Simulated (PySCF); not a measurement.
**C₃H₇NSi: core binding energies at several levels of theory**

Aim: compute the core binding energies of C₃H₇NSi (`[SiH3]C[C@H]1C=N1`) at several levels, and see how far they spread and what each costs.

The runs use PySCF 2.14.0, with density-fitted response routines of our own; the level of theory stands in each step. All values are computed, except where a source is named. Atoms count from 0, in the outputs and in this text.

## Step 1: The starting structure

12 atoms, charge 0, multiplicity 1; geometry from: GFN2-xTB. The atoms were then displaced at random by about 0.01 Å, so the start is not that level's minimum.

Bonds of the start (Å): Si0–C1 1.93, C1–C2 1.52, C2–C3 1.44, C3–N4 1.24, N4–C2 1.50, Si0–H5 1.44, Si0–H6 1.48, Si0–H7 1.44, C1–H8 1.08, C1–H9 1.09, C2–H10 1.07, C3–H11 1.08.

## Step 2: Geometry optimisation at PBE0-D3(BJ)/def2-SVP

The job: settings as JSON, then the geometry in Å.

```
{"job": {"xc": "PBE0", "basis": "def2-SVP", "d3": "d3bj", "grid": 1, "shake": 0.01, "kind": "geom"}, "charge": 0, "multiplicity": 1}
Si     1.563510    -0.105960     0.357230
C      0.168820    -0.067290    -0.974270
C     -1.201280     0.276750    -0.422500
C     -1.552270    -0.120840     0.915520
N     -1.275750     1.082330     0.835520
H      2.791050    -0.437130    -0.316790
H      1.663500     1.226420     0.986060
H      1.235420    -1.097280     1.350000
H      0.114380    -1.030580    -1.448650
H      0.424170     0.659880    -1.738760
H     -1.970280     0.467080    -1.139130
H     -1.921580    -0.881660     1.586740
```

On the command line:

```
$ OMP_NUM_THREADS=1 python probes_run.py task.json out
```

The driver reads the jobs from task.json and runs them one after another.

Standard output:

```text
step   0  E = -462.14169102  max force = 0.030421
step   1  E = -462.14841580  max force = 0.006677
step   2  E = -462.14865947  max force = 0.001514
step   3  E = -462.14868236  max force = 0.001002
step   4  E = -462.14869645  max force = 0.000359
optimisation converged
```

Run time: 20 s. Hardware: 1 thread of Arm Neoverse V1, shared host; peak memory 0.45 GiB.

Along the way:

| step | energy from step 0 (eV) | largest force component (eV/Å) |
| --- | --- | --- |
| 0 | 0.0000 | 1.5643 |
| 1 | -0.1830 | 0.3433 |
| 2 | -0.1896 | 0.0779 |
| 3 | -0.1902 | 0.0515 |
| 4 | -0.1906 | 0.0185 |

Distances of close pairs at the start and the end, largest changes first:

| bond | before (Å) | after (Å) | change (Å) |
| --- | --- | --- | --- |
| Si0–H5 | 1.439 | 1.495 | +0.056 |
| Si0–H7 | 1.441 | 1.497 | +0.056 |
| Si0–C1 | 1.929 | 1.893 | -0.035 |
| C2–H10 | 1.068 | 1.099 | +0.031 |
| C1–H8 | 1.075 | 1.105 | +0.030 |
| C2–N4 | 1.496 | 1.522 | +0.026 |
| C1–H9 | 1.086 | 1.104 | +0.019 |
| C3–N4 | 1.237 | 1.253 | +0.016 |

The final coordinates are the input of the step that follows.

| at the end point | value |
| --- | --- |
| point group (found at 0.08 Å tolerance) | C1 |
| rotational constants (GHz, main isotopes) | 8.278, 2.668, 2.331 |
| dipole moment (D) | 2.19 |

## Step 3: Core-electron binding energies: SCAN, X2C

The job: settings as JSON, then the geometry in Å.

```
{"job": {"kind": "xps"}, "charge": 0, "multiplicity": 1}
Si     1.412109    -0.189565     0.230731
C     -0.016589    -0.171321    -1.011225
C     -1.387030     0.108231    -0.443366
C     -1.801225    -0.275951     0.891032
N     -1.524112     0.944296     0.820720
H      2.662453    -0.559836    -0.500599
H      1.605681     1.138359     0.882424
H      1.165439    -1.213378     1.294395
H     -0.019874    -1.150567    -1.523120
H      0.222373     0.572347    -1.791604
H     -2.167904     0.291545    -1.195339
H     -2.129666    -1.001594     1.640108
```

Method: delta-SCF UKS SCAN, pcX-2 on the ionised atom, pcseg-1 elsewhere, spin-free X2C.

Standard output:

```text
ground state, core basis on atom 0 (Si), 151 functions
  cycle   1  E = -463.24046115  |g| = 3.95e-01
  cycle   2  E = -463.17457072  |g| = 6.33e-01
  cycle   3  E = -463.27460459  |g| = 1.82e-01
  cycle   4  E = -463.28144910  |g| = 6.41e-02
  cycle   5  E = -463.28238596  |g| = 2.08e-02
  cycle   6  E = -463.28248992  |g| = 5.07e-03
  cycle   7  E = -463.28249768  |g| = 1.16e-03
  cycle   8  E = -463.28249779  |g| = 4.51e-04
  E(ground) = -463.28097603 Eh
hole in Si 1s of atom 0
  cycle   1  E = -394.36377222  |g| = 4.35e+00
  cycle   2  E = -394.56547636  |g| = 2.07e+00
  cycle   3  E = -395.18087666  |g| = 6.33e-01
  cycle   4  E = -395.38900267  |g| = 2.34e-01
  cycle   5  E = -395.41066322  |g| = 1.37e-01
  cycle   6  E = -395.41892611  |g| = 5.11e-02
  cycle   7  E = -395.41959189  |g| = 3.28e-02
  cycle   8  E = -395.42012137  |g| = 4.95e-03
  cycle   9  E = -395.42013286  |g| = 1.42e-03
  cycle  10  E = -395.42013454  |g| = 3.74e-04
  E(ion) = -395.42643536 Eh   <S^2> = 0.7524   hole on atom = 1.000   binding energy = 1846.416 eV
hole in Si 2p of atom 0
  cycle   1  E = -459.02250318  |g| = 1.23e+00
  cycle   2  E = -458.95630167  |g| = 1.03e+00
  cycle   3  E = -459.32012126  |g| = 1.93e-01
  cycle   4  E = -459.33992075  |g| = 8.76e-02
  cycle   5  E = -459.34222226  |g| = 6.03e-02
  cycle   6  E = -459.34387594  |g| = 2.02e-02
  cycle   7  E = -459.34404280  |g| = 7.53e-03
  cycle   8  E = -459.34406969  |g| = 1.63e-03
  cycle   9  E = -459.34407123  |g| = 3.58e-04
  E(ion) = -459.35377089 Eh   <S^2> = 0.7521   hole on atom = 1.002   binding energy = 106.865 eV
  2p3/2 = 106.663 eV   2p1/2 = 107.286 eV
ground state, core basis on atom 1 (C), 140 functions
  cycle   1  E = -463.18888905  |g| = 6.06e-02
  cycle   2  E = -463.18889273  |g| = 2.47e-02
  cycle   3  E = -463.18897586  |g| = 1.87e-02
  cycle   4  E = -463.18905714  |g| = 6.08e-03
  cycle   5  E = -463.18906718  |g| = 1.89e-03
  cycle   6  E = -463.18906627  |g| = 2.34e-04
  E(ground) = -463.22930620 Eh
hole in C 1s of atom 1
  cycle   1  E = -451.94135403  |g| = 1.51e+00
  cycle   2  E = -451.09226190  |g| = 1.93e+00
  cycle   3  E = -452.43531989  |g| = 4.21e-01
  cycle   4  E = -452.45035846  |g| = 3.70e-01
  cycle   5  E = -452.51193855  |g| = 1.03e-01
  cycle   6  E = -452.51595812  |g| = 4.37e-02
  cycle   7  E = -452.51685747  |g| = 7.94e-03
  cycle   8  E = -452.51688956  |g| = 3.55e-03
  cycle   9  E = -452.51689848  |g| = 1.11e-03
  cycle  10  E = -452.51689989  |g| = 5.85e-04
  cycle  11  E = -452.51689979  |g| = 2.34e-04
  E(ion) = -452.55594988 Eh   <S^2> = 0.7687   hole on atom = 1.000   binding energy = 290.437 eV
ground state, core basis on atom 2 (C), 140 functions
  cycle   1  E = -463.19184206  |g| = 5.82e-02
  cycle   2  E = -463.19182319  |g| = 1.89e-02
  cycle   3  E = -463.19182105  |g| = 1.91e-02
  cycle   4  E = -463.19191282  |g| = 1.54e-03
  cycle   5  E = -463.19191346  |g| = 8.78e-04
  cycle   6  E = -463.19191376  |g| = 2.03e-04
  E(ground) = -463.23212241 Eh
hole in C 1s of atom 2
  cycle   1  E = -451.89662880  |g| = 1.51e+00
  cycle   2  E = -450.76731613  |g| = 2.13e+00
  cycle   3  E = -452.35849651  |g| = 5.03e-01
  cycle   4  E = -452.38146644  |g| = 4.22e-01
  cycle   5  E = -452.45827854  |g| = 1.48e-01
  cycle   6  E = -452.46846670  |g| = 3.45e-02
  cycle   7  E = -452.46907529  |g| = 9.01e-03
  cycle   8  E = -452.46912885  |g| = 4.63e-03
  cycle   9  E = -452.46914521  |g| = 2.30e-03
  cycle  10  E = -452.46915268  |g| = 1.06e-03
  cycle  11  E = -452.46915452  |g| = 3.39e-04
  E(ion) = -452.50805955 Eh   <S^2> = 0.7779   hole on atom = 1.000   binding energy = 291.817 eV
ground state, core basis on atom 3 (C), 140 functions
  cycle   1  E = -463.19179133  |g| = 5.80e-02
  cycle   2  E = -463.19165894  |g| = 2.95e-02
  cycle   3  E = -463.19144283  |g| = 4.23e-02
  cycle   4  E = -463.19184325  |g| = 1.02e-02
  cycle   5  E = -463.19186708  |g| = 1.01e-03
  cycle   6  E = -463.19186704  |g| = 3.36e-04
  E(ground) = -463.23309963 Eh
hole in C 1s of atom 3
  cycle   1  E = -451.88788424  |g| = 1.51e+00
  cycle   2  E = -449.46240575  |g| = 2.28e+00
  cycle   3  E = -452.15647384  |g| = 6.81e-01
  cycle   4  E = -452.26111842  |g| = 6.60e-01
  cycle   5  E = -452.43601467  |g| = 1.89e-01
  cycle   6  E = -452.45139860  |g| = 3.61e-02
  cycle   7  E = -452.45236548  |g| = 1.90e-02
  cycle   8  E = -452.45279461  |g| = 1.15e-02
  cycle   9  E = -452.45310133  |g| = 8.66e-03
  cycle  10  E = -452.45340884  |g| = 6.11e-03
  cycle  11  E = -452.45346009  |g| = 4.06e-03
  cycle  12  E = -452.45348211  |g| = 2.69e-03
  cycle  13  E = -452.45349632  |g| = 9.51e-04
  cycle  14  E = -452.45349696  |g| = 4.13e-04
  E(ion) = -452.49259174 Eh   <S^2> = 0.9000   hole on atom = 1.000   binding energy = 292.264 eV
ground state, core basis on atom 4 (N), 140 functions
  cycle   1  E = -463.20215553  |g| = 7.59e-02
  cycle   2  E = -463.20150197  |g| = 6.00e-02
  cycle   3  E = -463.20115399  |g| = 7.18e-02
  cycle   4  E = -463.20229301  |g| = 6.78e-03
  cycle   5  E = -463.20230421  |g| = 1.39e-03
  cycle   6  E = -463.20230418  |g| = 3.39e-04
  E(ground) = -463.24162666 Eh
hole in N 1s of atom 4
  cycle   1  E = -447.59489040  |g| = 1.85e+00
  cycle   2  E = -444.96037761  |g| = 2.56e+00
  cycle   3  E = -447.99810236  |g| = 6.95e-01
  cycle   4  E = -448.25571135  |g| = 3.62e-01
  cycle   5  E = -448.29145182  |g| = 2.22e-01
  cycle   6  E = -448.31194476  |g| = 1.98e-02
  cycle   7  E = -448.31222363  |g| = 9.72e-03
  cycle   8  E = -448.31229086  |g| = 5.36e-03
  cycle   9  E = -448.31231661  |g| = 2.15e-03
  cycle  10  E = -448.31232316  |g| = 8.40e-04
  cycle  11  E = -448.31232559  |g| = 3.19e-04
  E(ion) = -448.35073258 Eh   <S^2> = 0.8005   hole on atom = 1.000   binding energy = 405.202 eV
```

Wall time 32 s (1 thread of Arm Neoverse V1, shared host); peak memory 0.48 GiB.

Binding energies by hole, beside the orbital energy of the ground state; the difference holds orbital relaxation and, for a density functional, its self-interaction error:

| hole | stands for | environment | ΔSCF (eV; 2p as the shell's mean) | −ε (eV) | ⟨S²⟩ |
| --- | --- | --- | --- | --- | --- |
| Si1s on Si0 | Si0 | silicon bonded to C, 3 H | 1846.42 | 1793.2 | 0.752 |
| Si2p on Si0 | Si0 | silicon bonded to C, 3 H | 106.87 | 96.0 | 0.752 |
| C1s on C1 | C1 | sp3 CH2 bonded to Si | 290.44 | 273.7 | 0.769 |
| C1s on C2 | C2 | three-membered-ring carbon | 291.82 | 275.0 | 0.778 |
| C1s on C3 | C3 | C=N carbon | 292.26 (doubtful) | 275.2 | 0.900 |
| N1s on N4 | N4 | imine nitrogen | 405.20 | 386.5 | 0.801 |

Doubtful: the ion did not converge, its hole moved, or its ⟨S²⟩ is well above 0.75.

With the spin-orbit splitting: Si0 2p3/2 106.66, 2p1/2 107.29 eV. The table gives each 2p level as the mean over the whole 2p shell (two parts 2p3/2, one part 2p1/2), which differs a little from the single hole in the log.

## Step 4: Core-electron binding energies: B3LYP, X2C

Same as in step 3 but for these lines:

```diff
@@ -1,2 +1,2 @@
-{"job": {"kind": "xps"}, "charge": 0, "multiplicity": 1}
+{"job": {"kind": "xps", "xc": "B3LYP"}, "charge": 0, "multiplicity": 1}
 Si     1.412109    -0.189565     0.230731
```

With the program's defaults for keys left out, this is: delta-SCF UKS B3LYP, pcX-2 on the ionised atom, pcseg-1 elsewhere, spin-free X2C.

Standard output:

```text
ground state, core basis on atom 0 (Si), 151 functions
  cycle   1  E = -463.34563670  |g| = 3.38e-01
  cycle   2  E = -463.30099526  |g| = 5.60e-01
  cycle   3  E = -463.37397024  |g| = 1.14e-01
  cycle   4  E = -463.37634005  |g| = 4.75e-02
  cycle   5  E = -463.37686449  |g| = 9.59e-03
  cycle   6  E = -463.37688393  |g| = 3.37e-03
  cycle   7  E = -463.37688702  |g| = 5.12e-04
  cycle   8  E = -463.37688580  |g| = 1.36e-04
  E(ground) = -463.37686265 Eh
hole in Si 1s of atom 0
  cycle   1  E = -394.49590387  |g| = 4.39e+00
  cycle   2  E = -394.90061904  |g| = 1.96e+00
  cycle   3  E = -395.44281681  |g| = 5.02e-01
  cycle   4  E = -395.55376371  |g| = 1.74e-01
  cycle   5  E = -395.56935668  |g| = 6.11e-02
  cycle   6  E = -395.57126609  |g| = 1.01e-02
  cycle   7  E = -395.57130443  |g| = 5.26e-03
  cycle   8  E = -395.57131532  |g| = 1.86e-03
  cycle   9  E = -395.57131735  |g| = 2.82e-04
  E(ion) = -395.57129626 Eh   <S^2> = 0.7518   hole on atom = 1.000   binding energy = 1845.083 eV
hole in Si 2p of atom 0
  cycle   1  E = -459.12439380  |g| = 1.22e+00
  cycle   2  E = -459.16918198  |g| = 9.42e-01
  cycle   3  E = -459.44048940  |g| = 1.23e-01
  cycle   4  E = -459.44827809  |g| = 5.74e-02
  cycle   5  E = -459.44972148  |g| = 2.62e-02
  cycle   6  E = -459.45008142  |g| = 2.55e-03
  cycle   7  E = -459.45008411  |g| = 1.13e-03
  cycle   8  E = -459.45008385  |g| = 8.98e-04
  cycle   9  E = -459.45008558  |g| = 2.38e-04
  E(ion) = -459.45005548 Eh   <S^2> = 0.7524   hole on atom = 1.002   binding energy = 106.854 eV
  2p3/2 = 106.656 eV   2p1/2 = 107.275 eV
ground state, core basis on atom 1 (C), 140 functions
  cycle   1  E = -463.31011420  |g| = 4.39e-02
  cycle   2  E = -463.31010042  |g| = 2.05e-02
  cycle   3  E = -463.31014569  |g| = 1.67e-02
  cycle   4  E = -463.31021206  |g| = 4.83e-03
  cycle   5  E = -463.31021603  |g| = 1.26e-03
  cycle   6  E = -463.31021681  |g| = 1.55e-04
  E(ground) = -463.31028795 Eh
hole in C 1s of atom 1
  cycle   1  E = -452.06856295  |g| = 1.52e+00
  cycle   2  E = -451.41389807  |g| = 1.83e+00
  cycle   3  E = -452.58788692  |g| = 3.28e-01
  cycle   4  E = -452.60734096  |g| = 2.49e-01
  cycle   5  E = -452.63404925  |g| = 5.96e-02
  cycle   6  E = -452.63542264  |g| = 2.20e-02
  cycle   7  E = -452.63565158  |g| = 3.44e-03
  cycle   8  E = -452.63565901  |g| = 1.35e-03
  cycle   9  E = -452.63566070  |g| = 4.63e-04
  E(ion) = -452.63567134 Eh   <S^2> = 0.7599   hole on atom = 1.000   binding energy = 290.471 eV
ground state, core basis on atom 2 (C), 140 functions
  cycle   1  E = -463.31243849  |g| = 4.47e-02
  cycle   2  E = -463.31238672  |g| = 2.49e-02
  cycle   3  E = -463.31245288  |g| = 1.81e-02
  cycle   4  E = -463.31251710  |g| = 6.27e-03
  cycle   5  E = -463.31252478  |g| = 7.30e-04
  cycle   6  E = -463.31252462  |g| = 1.69e-04
  E(ground) = -463.31256003 Eh
hole in C 1s of atom 2
  cycle   1  E = -452.02030662  |g| = 1.52e+00
  cycle   2  E = -451.11574039  |g| = 2.03e+00
  cycle   3  E = -452.51187021  |g| = 4.13e-01
  cycle   4  E = -452.53920265  |g| = 3.13e-01
  cycle   5  E = -452.58045271  |g| = 9.11e-02
  cycle   6  E = -452.58411094  |g| = 1.87e-02
  cycle   7  E = -452.58429377  |g| = 3.73e-03
  cycle   8  E = -452.58430463  |g| = 1.94e-03
  cycle   9  E = -452.58430837  |g| = 8.22e-04
  cycle  10  E = -452.58430921  |g| = 2.30e-04
  E(ion) = -452.58429522 Eh   <S^2> = 0.7636   hole on atom = 1.000   binding energy = 291.931 eV
ground state, core basis on atom 3 (C), 140 functions
  cycle   1  E = -463.31344680  |g| = 4.60e-02
  cycle   2  E = -463.31323489  |g| = 3.76e-02
  cycle   3  E = -463.31337448  |g| = 2.82e-02
  cycle   4  E = -463.31353717  |g| = 7.74e-03
  cycle   5  E = -463.31355057  |g| = 6.95e-04
  cycle   6  E = -463.31355108  |g| = 1.28e-04
  E(ground) = -463.31358568 Eh
hole in C 1s of atom 3
  cycle   1  E = -452.01195064  |g| = 1.51e+00
  cycle   2  E = -449.76866879  |g| = 2.22e+00
  cycle   3  E = -452.31401146  |g| = 6.38e-01
  cycle   4  E = -452.44522117  |g| = 5.34e-01
  cycle   5  E = -452.55618901  |g| = 1.50e-01
  cycle   6  E = -452.56581171  |g| = 2.40e-02
  cycle   7  E = -452.56615063  |g| = 1.02e-02
  cycle   8  E = -452.56624998  |g| = 4.61e-03
  cycle   9  E = -452.56630213  |g| = 2.69e-03
  cycle  10  E = -452.56633841  |g| = 1.43e-03
  cycle  11  E = -452.56634534  |g| = 6.27e-04
  cycle  12  E = -452.56634596  |g| = 2.43e-04
  E(ion) = -452.56635986 Eh   <S^2> = 0.7914   hole on atom = 1.000   binding energy = 292.447 eV
ground state, core basis on atom 4 (N), 140 functions
  cycle   1  E = -463.32241431  |g| = 5.56e-02
  cycle   2  E = -463.32200623  |g| = 4.98e-02
  cycle   3  E = -463.32219092  |g| = 3.99e-02
  cycle   4  E = -463.32252497  |g| = 1.58e-03
  cycle   5  E = -463.32252543  |g| = 5.34e-04
  cycle   6  E = -463.32252433  |g| = 9.41e-05
  E(ground) = -463.32256612 Eh
hole in N 1s of atom 4
  cycle   1  E = -447.72091084  |g| = 1.86e+00
  cycle   2  E = -445.32267284  |g| = 2.54e+00
  cycle   3  E = -448.18902429  |g| = 6.09e-01
  cycle   4  E = -448.39447039  |g| = 2.87e-01
  cycle   5  E = -448.41950571  |g| = 1.61e-01
  cycle   6  E = -448.42970926  |g| = 1.23e-02
  cycle   7  E = -448.42981874  |g| = 5.19e-03
  cycle   8  E = -448.42984144  |g| = 2.99e-03
  cycle   9  E = -448.42985091  |g| = 1.29e-03
  cycle  10  E = -448.42985430  |g| = 5.45e-04
  cycle  11  E = -448.42985474  |g| = 2.67e-04
  E(ion) = -448.42993465 Eh   <S^2> = 0.7751   hole on atom = 1.000   binding energy = 405.249 eV
```

Wall time 35 s (1 thread of Arm Neoverse V1, shared host); peak memory 0.56 GiB.

The holes in one table. −ε is the ground-state orbital energy:

| hole | stands for | environment | ΔSCF (eV; 2p as the shell's mean) | −ε (eV) | ⟨S²⟩ |
| --- | --- | --- | --- | --- | --- |
| Si1s on Si0 | Si0 | silicon bonded to C, 3 H | 1845.08 | 1802.7 | 0.752 |
| Si2p on Si0 | Si0 | silicon bonded to C, 3 H | 106.86 | 98.6 | 0.752 |
| C1s on C1 | C1 | sp3 CH2 bonded to Si | 290.47 | 277.0 | 0.760 |
| C1s on C2 | C2 | three-membered-ring carbon | 291.93 | 278.4 | 0.764 |
| C1s on C3 | C3 | C=N carbon | 292.45 | 278.6 | 0.791 |
| N1s on N4 | N4 | imine nitrogen | 405.25 | 390.4 | 0.775 |

With the spin-orbit splitting: Si0 2p3/2 106.66, 2p1/2 107.27 eV. The table gives each 2p level as the mean over the whole 2p shell (two parts 2p3/2, one part 2p1/2), which differs a little from the single hole in the log.

[end of part 1 of 4]
